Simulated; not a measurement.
# C2H7NOSi: the cost of one run

Program: an electronic-structure code. Level of theory: RKS revPBE-D4/STO-3G. These are calculated values, not measurements.

## Step 1: Starting point

Bond lengths: C1–C2 1.266 Å, C2–O3 1.361 Å, C2–N4 1.433 Å, N4–Si5 1.663 Å, C1–H6 1.122 Å, C1–H7 1.116 Å, O3–H8 0.995 Å, N4–H9 0.995 Å, Si5–H10 1.498 Å, Si5–H11 1.461 Å, Si5–H12 1.476 Å. Angles (14 of 16 angles, heavy atoms first): C1–C2–O3 116.5°, C1–C2–N4 128.7°, O3–C2–N4 114.8°, C2–N4–Si5 132.1°, C2–C1–H6 123.5°, C2–C1–H7 124.7°, C2–O3–H8 103.3°, C2–N4–H9 107.0°, Si5–N4–H9 115.6°, N4–Si5–H10 105.4°, N4–Si5–H11 110.9°, N4–Si5–H12 104.9°, H6–C1–H7 111.8°, H10–Si5–H11 112.3°.

Structure file:

```xyz
12

C    -1.6004    0.5463    0.4331
C    -0.6471   -0.2247    0.7471
O    -0.8188   -0.9756    1.8688
N     0.6076   -0.4166    0.0819
Si    1.2528    0.2563   -1.2951
H    -2.5324    0.6607    1.0478
H    -1.6058    1.2196   -0.4575
H    -0.2560   -1.7775    1.6961
H     1.2652   -0.6903    0.7761
H     1.7611    1.6029   -0.8783
H     0.2468    0.3469   -2.3510
H     2.4038   -0.6033   -1.6351
```

## Step 2: Relaxing the start

input.yaml

```yaml
crystal:
  periodic: [false, false, false]
  atoms:
    - { symbol: C, position_ang: [-1.6004, 0.5463, 0.4331] }
    - { symbol: C, position_ang: [-0.6471, -0.2247, 0.7471] }
    - { symbol: O, position_ang: [-0.8188, -0.9756, 1.8688] }
    - { symbol: "N", position_ang: [0.6076, -0.4166, 0.0819] }
    - { symbol: Si, position_ang: [1.2528, 0.2563, -1.2951] }
    - { symbol: H, position_ang: [-2.5324, 0.6607, 1.0478] }
    - { symbol: H, position_ang: [-1.6058, 1.2196, -0.4575] }
    - { symbol: H, position_ang: [-0.256, -1.7775, 1.6961] }
    - { symbol: H, position_ang: [1.2652, -0.6903, 0.7761] }
    - { symbol: H, position_ang: [1.7611, 1.6029, -0.8783] }
    - { symbol: H, position_ang: [0.2468, 0.3469, -2.351] }
    - { symbol: H, position_ang: [2.4038, -0.6033, -1.6351] }
basis:
  gaussian: { orbitals: STO-3G }
hamiltonian:
  xc: revpbe
  dispersion: d4
relax:
  f_tol: 0.02
  max_steps: 40
scf:
  lower_state_search: "off"
output:
  orbitals: {}
```

On the command line:

```bash
dft run input.yaml --threads 1 --pin off --max-ram 2048MiB --backend cpu --events-out ev --progress --plain --runs-dir out
```

**Question.** How long does this run take on 1 thread of Arm Neoverse V1, shared host, and how much memory does it need?

About 24 s, with a peak of 0.13 GiB.
